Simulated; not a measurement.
# Br (diamond type): how the settings move a single-point run

How sensitive is a single-point run of Br (diamond type) to its settings? A reference run comes first, then one run with altered input.

Program: an electronic-structure code. Level of theory: reference: DFT, PBE, all-electron PAW with datasets made for the crystal, scalar-relativistic. These are calculated values, not measurements.

### Step 1. The structure to begin with

Symmetry: Fd-3m, No. 227, cubic system. The conventional cell has a = 5.168 Å, b = 5.168 Å, c = 5.168 Å, α = 90.00°, β = 90.00°, γ = 90.00°. Around Br (site symmetry -43m) lie 4 Br at 2.24 Å.

Structure file:

```cif
data_structure
_symmetry_space_group_name_H-M 'P 1'
_symmetry_Int_Tables_number 1
_cell_length_a 3.6540
_cell_length_b 3.6540
_cell_length_c 3.6540
_cell_angle_alpha 60.000
_cell_angle_beta 60.000
_cell_angle_gamma 60.000
_cell_volume 34.50
loop_
_atom_site_label
_atom_site_type_symbol
_atom_site_fract_x
_atom_site_fract_y
_atom_site_fract_z
_atom_site_occupancy
Br1 Br 0.87500 0.87500 0.87500 1
Br2 Br 0.12500 0.12500 0.12500 1
```

### Step 2. Baseline

The input, input.yaml:

```yaml
crystal:
  lattice:
    - [0.0, 2.5837637304, 2.5837637304]
    - [2.5837637304, 0.0, 2.5837637304]
    - [2.5837637304, 2.5837637304, 0.0]
  atoms:
    - { symbol: Br, position: [-0.125, -0.125, -0.125] }
    - { symbol: Br, position: [0.125, 0.125, 0.125] }
kpoints:
  mp_grid: { grid: [11, 11, 11] }
scf:
  occupations: { method: fermi_dirac, width: 0.08 }
hamiltonian:
  xc: pbe
  pseudopotentials: { kind: all_electron, datasets: crystal }
output:
  forces: true
  stress: true
  eigenvalues: true
```

On the command line:

```console
$ dft run input.yaml --threads 1 --pin off --max-ram 2048MiB --backend cpu --events-out ev --progress --plain --runs-dir out
```

The main lines of its log:

```text
[...]
Basis set: ecut = 260 eV, 331 PW (Γ), exchange–correlation on 40×40×40 points (8 copies of the dense FFT grid, shifted against one another)
[...]
k-points: 56 of 1331
[...]
SCF iter   1: F=—  HF=-141841.540317 eV  |F-HF|=—  |Δ(HF+E_count)|=         —  Δρ=1.10e-2  dr2=3.29e-2  ethr=2.25e-4  ⟨swp⟩=4.1  Hψ=4353  notcnv=0
preconditioner: auto → none  [metal: Δε(μ)=0.104 eV  Ē_g=14.619 eV  σ=0.080 eV  W_gap=0.29  n_scr=8 (ndim 8)  ℏωp=23.7 eV  f_vac=0.000  D(μ)=1.11/eV (n_scr^D=8)  sad-step TF]
SCF iter   2: F=—  HF=-141841.522406 eV  |F-HF|=—  |Δ(HF+E_count)|=   1.79e-2  Δρ=6.27e-3  dr2=1.06e-2  ethr=2.25e-4  ⟨swp⟩=2.0  Hψ=1040  notcnv=0
[...]
SCF iter   5: F=—  HF=-141841.518270 eV  |F-HF|=—  |Δ(HF+E_count)|=   1.23e-5  Δρ=4.59e-5  dr2=3.72e-7  ethr=5.03e-8  ⟨swp⟩=3.0  Hψ=1217  notcnv=0
SCF iter   6: F=-141841.518270 eV  HF=-141841.518270 eV  |F-HF|=4.95e-10  |Δ(HF+E_count)|=   9.20e-8  Δρ=4.20e-6  dr2=7.16e-9  ethr=2.66e-9  ⟨swp⟩=3.0  Hψ=1206  notcnv=0
[...]
SCF converged after 6 iterations
Free energy (F): -141841.518267 eV
[...]
E sigma→0 (E₀):  -141841.505628 eV
[...]
Fermi energy:    16.316100 eV
[...]
  P = ⅓ Tr σ = 101.5764 GPa (1015.764 kbar)
[...]
```

It took 2.5 s on 1 thread of Intel Xeon 6975P-C (Granite Rapids), shared host; peak memory 0.42 GiB.

### Step 3. Changed: occupations.method cold, occupations.width 0.005

input.yaml: that of step 2 with these lines changed.

```diff
@@ -11,3 +11,3 @@
 scf:
-  occupations: { method: fermi_dirac, width: 0.08 }
+  occupations: { method: cold, width: 0.005 }
 hamiltonian:
```

On the command line:

```console
$ dft run input.yaml --threads 1 --pin off --max-ram 2048MiB --backend cpu --events-out ev --progress --plain --runs-dir out
```

Standard output, cut to the lines that bear on the results:

```text
[...]
Pseudopotentials: kind: all_electron
Pseudopotential: Br, paw, valence charge 17, recommended cutoff 260 eV (normal), Koelling and Harmon's equation, gaussian nucleus
Functional definition: PBE
[...]
Crystal: 2 atoms, lattice volume = 34.498 Å³
Basis set: ecut = 260 eV, 331 PW (Γ), exchange–correlation on 40×40×40 points (8 copies of the dense FFT grid, shifted against one another)
Bands: 11, of which v1, the nominal top of the filled ones, is band 7 counted from 1 (6 counted from 0)
Symmetry: 48 space group operations
Space group: Fd-3m (ITA 227), of the structure as read, at distance tolerance 3.3e-5 Å
k-points: 56 of 1331
[...]
SCF iter   1: F=—  HF=-141841.529853 eV  |F-HF|=—  |Δ(HF+E_count)|=         —  Δρ=1.10e-2  dr2=3.23e-2  ethr=2.21e-4  ⟨swp⟩=4.0  Hψ=4372  notcnv=0
[...]
SCF iter   6: F=-141841.508036 eV  HF=-141841.508036 eV  |F-HF|=2.04e-10  |Δ(HF+E_count)|=   6.24e-8  S|Δr|=    0.00e0  Δρ=1.17e-6  dr2=3.37e-10  ethr=1.48e-9  ⟨swp⟩=3.0  Hψ=1212  notcnv=0
[...]
SCF converged after 6 iterations
Stability not checked: this state was not tested for a lower state beside it, because cold or Methfessel-Paxton smearing, or corrected tetrahedra, fill the levels in a way that the test cannot read (fill_not_monotonic; see scf.lower_state_search)
Free energy (F): -141841.508034 eV
[...]
E sigma→0 (E₀):  -141841.508017 eV
Entropy (-TS):   -0.000051 eV (-0.026 meV/atom)
Past the cutoff: the bands carry plane waves up to 1.75 times it, of which those up to 1.5 times it add -0.000161 eV an atom, each by itself; the spheres take 0.000059 eV an atom off the energy for waves past 1.75 times it
By the cutoff:   a pressure is off by up to 0.005 GPa (1.2 times the spheres' own share and the shells' term, over an atom's volume, and 0.004 GPa: a bound that held against runs at twice the plane waves)
Past the cutoffs: a stress includes 0.0026 GPa for waves and charges beyond them, in addition to the slope of what the spheres take
In the spheres:  the bands' charges fall short by 1.5e-7 e at most (sound up to 1e-3), those of shells solved beside the bands by 4.5e-8 e (sound up to 5e-4)
Fermi energy:    16.302273 eV
[...]
  The terms above E_closure are by the made datasets' own strengths, without shells solved beside the bands.
--- Forces (eV/Å), atoms counted from 1 ---
  atom   1  Br    -0.00000000    -0.00000000    -0.00000000
  atom   2  Br    -0.00000000     0.00000000     0.00000000
[...]
--- Stress (GPa, compression-positive) ---
      101.397896      -0.000000       0.000000
        0.000000     101.397896       0.000000
        0.000000      -0.000000     101.397896
  P = ⅓ Tr σ = 101.3979 GPa (1013.979 kbar)
  It holds what live shells' own plane waves past their cutoff add
--- Band table (eV; the first three rows and the last of 56) ---
  k-point 0: bands = ["-6.7675", "4.7444", "8.5524", "8.5524", "8.5524", "12.7427", "12.7427", "12.7427", "20.1031"]
[...]
```

Wall time 2.6 s (1 thread of Intel Xeon 6975P-C (Granite Rapids), shared host); peak memory 0.41 GiB.

Changing the smearing moves the energy by -1.2 meV/atom (σ→0 values).

### Step 4. Comparison

```csv
run,ending,energy change,pressure (GPa),gap (eV),force (eV/Å),cycles,time
reference,converged,0,101.6,0.00,0.00,6,2.5 s
"1: occupations.method cold, occupations.width 0.005",converged,-1.2 meV/atom (σ→0),101.4,0.00,0.00,6,2.6 s
```

Residual by cycle in the longest SCF loop of each run; runs are numbered as in the table. The quantity is the density residual dr2, in eV.

```csv
cycle,reference,run 1
1,0.0329,0.0323
2,0.0106,0.00319
3,7.2e-5,1.5e-4
4,7.0e-6,3.2e-6
5,3.7e-7,2.1e-7
6,7.2e-9,3.4e-10
```

Changing the smearing moves the energy by -1.2 meV/atom (σ→0 values). The structure is not at rest: the sound run finds 102 GPa, so these are no properties of the relaxed crystal. 
